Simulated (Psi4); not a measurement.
# UHF/3-21G run of Si2NH5F (SMILES F[SiH2]N[SiH2])

Aim: the vertical ionisation energy of Si2NH5F at UHF/3-21G, from 2 runs. 

The results are computed with Psi4 1.11.

2 further runs of the same task are left out: 2 set aside as unsound or not needed. Runs told in other sessions of the task aren't counted.

## Step 1: The system as given

Si2NH5F: 9 atoms, total charge 0, spin state doublet. As SMILES, `F[SiH2]N[SiH2]`. The coordinates come from a PBE0-D4/def2-TZVP relaxation. This is one conformer, not always the lowest.

Bond lengths: F1–Si2 1.600 Å, Si2–N3 1.712 Å, N3–Si4 1.736 Å, Si2–H5 1.480 Å, Si2–H6 1.477 Å, N3–H7 1.012 Å, Si4–H8 1.489 Å, Si4–H9 1.494 Å. Some angles: F1–Si2–N3 112.4°, Si2–N3–Si4 128.4°, F1–Si2–H5 106.1°, F1–Si2–H6 106.9°, N3–Si2–H5 109.2°, N3–Si2–H6 108.5°, Si2–N3–H7 115.7°, Si4–N3–H7 115.2°, N3–Si4–H8 106.6°, N3–Si4–H9 109.5°.

## Step 2: Energy and gradient at UHF/3-21G

Contents of fh5nsi2.xyz:

```xyz
9
FH5NSi2
F     -1.778200     1.208900    -1.181800
Si    -0.288000     1.123600    -0.604900
N      0.241500    -0.491400    -0.403000
Si     0.023600    -1.533600     0.967900
H      0.576300     1.799100    -1.598800
H     -0.302800     1.779800     0.718800
H      0.600400    -0.942200    -1.234500
H     -0.246300    -0.650000     2.136200
H      1.261800    -2.340700     1.182700
```

Contents of run.py:

```python
import psi4

psi4.set_memory(2200000000)
psi4.set_num_threads(1)
psi4.set_output_file('fh5nsi2.out', False)

with open('fh5nsi2.xyz') as f:
    atoms = ''.join(f.readlines()[2:])
molecule = psi4.geometry('0 2\n' + atoms + 'symmetry c1')

psi4.set_options(dict(reference='uhf', puream=True, e_convergence=1e-09, d_convergence=1e-08, scf_type='pk', maxiter=100))

result, w = psi4.gradient('hf/3-21G', molecule=molecule, return_wfn=True)
psi4.oeprop(w, 'MAYER_INDICES', 'WIBERG_LOWDIN_INDICES', 'DIPOLE')
print('gradient / Eh bohr^-1')
print(result.np.round(6))
print(f'energy = {w.energy():.10f} Eh')
```

On the command line:

```sh
$ python run.py
```

fh5nsi2.out:

```text
[...]
  Running in c1 symmetry.
[...]
  Nuclear repulsion =  217.045251544568430
[...]
  Multiplicity = 2
[...]
  Nalpha       = 25
  Nbeta        = 24
[...]
    Number of basis functions: 54
[...]
   @UHF iter   1:  -730.74233655158730   -9.33655e-01   7.77625e-03 DIIS/ADIIS
[...]
   @UHF iter  13:  -730.82207762818814   -2.16005e-12   6.57043e-09 DIIS
[...]
   @S^2 Observed:                7.525519742E-01
[...]
    Orbital Energies [Eh]
    ---------------------
    Alpha Occupied:
       1A    -68.368678     2A    -68.321888     3A    -26.127339
       4A    -15.477559     5A     -6.167606     6A     -6.129020
       7A     -4.264353     8A     -4.264169     9A     -4.263623
      10A     -4.229790    11A     -4.222484    12A     -4.221592
      13A     -1.555477    14A     -1.151173    15A     -0.766969
      16A     -0.734616    17A     -0.652717    18A     -0.633576
      19A     -0.630559    20A     -0.582328    21A     -0.520349
      22A     -0.493524    23A     -0.478942    24A     -0.466094
      25A     -0.310366
    Alpha Virtual:
[...]
  @UHF Final Energy:  -730.82207762818814
   => Energetics <=
    Nuclear Repulsion Energy =            217.0452515445684298
    One-Electron Energy =               -1446.1613197999326985
    Two-Electron Energy =                 498.2939906271761856
    Total Energy =                       -730.8220776281881399
  UHF NO Occupations:
  HONO-2 :   23  A 1.9997403
  HONO-1 :   24  A 1.9991576
  HONO-0 :   25  A 1.0000000
  LUNO+0 :   26  A 0.0008424
  LUNO+1 :   27  A 0.0002597
[...]
  -Total Gradient:
     Atom            X                  Y                   Z
    ------   -----------------  -----------------  -----------------
       1        0.026169207182    -0.001550625699     0.010351286341
       2       -0.022035023693    -0.012957032317    -0.007083988413
       3       -0.001021706203     0.004861044376     0.016279901546
       4       -0.003234842327     0.008286077293    -0.012073734060
       5        0.000156026393     0.000133899684    -0.002092892628
       6       -0.001391996317     0.000742239380     0.001909436193
       7       -0.000271506194    -0.002319653352    -0.003861383631
       8        0.000444815180     0.001670799816    -0.001504268940
       9        0.001185025977     0.001133250820    -0.001924356399
[...]
 Multipole Moments:
 ------------------------------------------------------------------------------------
     Multipole            Electronic (a.u.)      Nuclear  (a.u.)        Total (a.u.)
 ------------------------------------------------------------------------------------
 L = 1.  Multiply by 2.5417464519 to convert [e a0] to [Debye]
 Dipole X            :         -4.2963271            4.8875406            0.5912136
 Dipole Y            :          1.2653212           -1.6512751           -0.3859539
 Dipole Z            :         -2.9795428            2.9265060           -0.0530368
 Magnitude           :                                                    0.7080302
[...]
```

The script printed:

```text
gradient / Eh bohr^-1
[[ 0.026169 -0.001551  0.010351]
 [-0.022035 -0.012957 -0.007084]
 [-0.001022  0.004861  0.01628 ]
 [-0.003235  0.008286 -0.012074]
 [ 0.000156  0.000134 -0.002093]
 [-0.001392  0.000742  0.001909]
 [-0.000272 -0.00232  -0.003861]
 [ 0.000445  0.001671 -0.001504]
 [ 0.001185  0.001133 -0.001924]]
energy = -730.8220776282 Eh
```

Run time: 1.9 s. Hardware: 1 thread of Intel Xeon 6975P-C (Granite Rapids), shared host; peak memory 0.19 GiB.

## Step 3: The singlet cation: the energy at HF/3-21G

Contents of job.in:

```
memory 2.2 GB

molecule {
  1 1
  F     -1.778200     1.208900    -1.181800
  Si    -0.288000     1.123600    -0.604900
  N      0.241500    -0.491400    -0.403000
  Si     0.023600    -1.533600     0.967900
  H      0.576300     1.799100    -1.598800
  H     -0.302800     1.779800     0.718800
  H      0.600400    -0.942200    -1.234500
  H     -0.246300    -0.650000     2.136200
  H      1.261800    -2.340700     1.182700
  symmetry c1
  no_reorient
  no_com
}

set {
  basis         3-21G
  reference     rhf
  puream        true
  e_convergence 1e-09
  d_convergence 1e-08
  scf_type      pk
}

energy('hf')
print_variables()
```

On the command line:

```sh
$ psi4 job.in job.out -n 1
```

job.out:

```text
[...]
  Running in c1 symmetry.
[...]
  Nuclear repulsion =  217.045251544568430
[...]
  Multiplicity = 1
[...]
  Nalpha       = 24
  Nbeta        = 24
[...]
    Number of basis functions: 54
[...]
   @RHF iter   1:  -730.44356183737841   -6.34880e-01   7.72510e-03 ADIIS/DIIS
[...]
   @RHF iter  12:  -730.53906946402640   -1.39835e-11   9.63734e-09 DIIS
[...]
    Orbital Energies [Eh]
    ---------------------
    Doubly Occupied:
       1A    -68.626607     2A    -68.540217     3A    -26.283170
       4A    -15.736282     5A     -6.428190     6A     -6.340643
       7A     -4.523235     8A     -4.522939     9A     -4.522101
      10A     -4.436979    11A     -4.436892    12A     -4.436669
      13A     -1.708739    14A     -1.386416    15A     -0.978990
      16A     -0.944319    17A     -0.845403    18A     -0.797741
      19A     -0.784171    20A     -0.781148    21A     -0.735254
      22A     -0.704637    23A     -0.665289    24A     -0.636449
[...]
  @RHF Final Energy:  -730.53906946402640
   => Energetics <=
    Nuclear Repulsion Energy =            217.0452515445684298
    One-Electron Energy =               -1435.5636869468860368
    Two-Electron Energy =                 487.9793659382912097
    Total Energy =                       -730.5390694640263973
[...]
 Multipole Moments:
 ------------------------------------------------------------------------------------
     Multipole            Electronic (a.u.)      Nuclear  (a.u.)        Total (a.u.)
 ------------------------------------------------------------------------------------
 L = 1.  Multiply by 2.5417464519 to convert [e a0] to [Debye]
 Dipole X            :         30.9583182          -30.4727786            0.4855395
 Dipole Y            :         -5.3112804            2.5441383           -2.7671421
 Dipole Z            :         14.7186843          -13.5508481            1.1678362
 Magnitude           :                                                    3.0424768
[...]
```

It took 1.6 s on 1 thread of Intel Xeon 6975P-C (Granite Rapids), shared host; peak memory 0.19 GiB.

## Step 4: Outcome

At UHF/3-21G:

| quantity | value |
| --- | --- |
| doublet Si2NH5F: total energy | -730.82208 Eh |
| doublet Si2NH5F: dipole moment | 1.80 D |
| doublet Si2NH5F: HOMO energy (highest over α and β) | -8.45 eV |
| doublet Si2NH5F: LUMO energy (lowest over α and β) | 1.40 eV |
| doublet Si2NH5F: ⟨S²⟩ | 0.753 |
| doublet Si2NH5F: largest force on an atom | 1.449 eV/Å |
| singlet cation: total energy | -730.53907 Eh |
| singlet cation: HOMO energy | -17.32 eV |
| singlet cation: LUMO energy | -6.91 eV |
| singlet cation: HOMO–LUMO gap | 10.41 eV |
| vertical ionisation energy (to the singlet cation) | 7.701 eV |

**Reading.** The vertical ionisation energy comes to 7.70 eV (743 kJ/mol). The largest force (doublet Si2NH5F) is 1.45 eV/Å: the shape isn't a stationary point for this species at this level. With no_com the log's rotational constants are taken about the origin, not the centre of mass, so they aren't the molecule's.
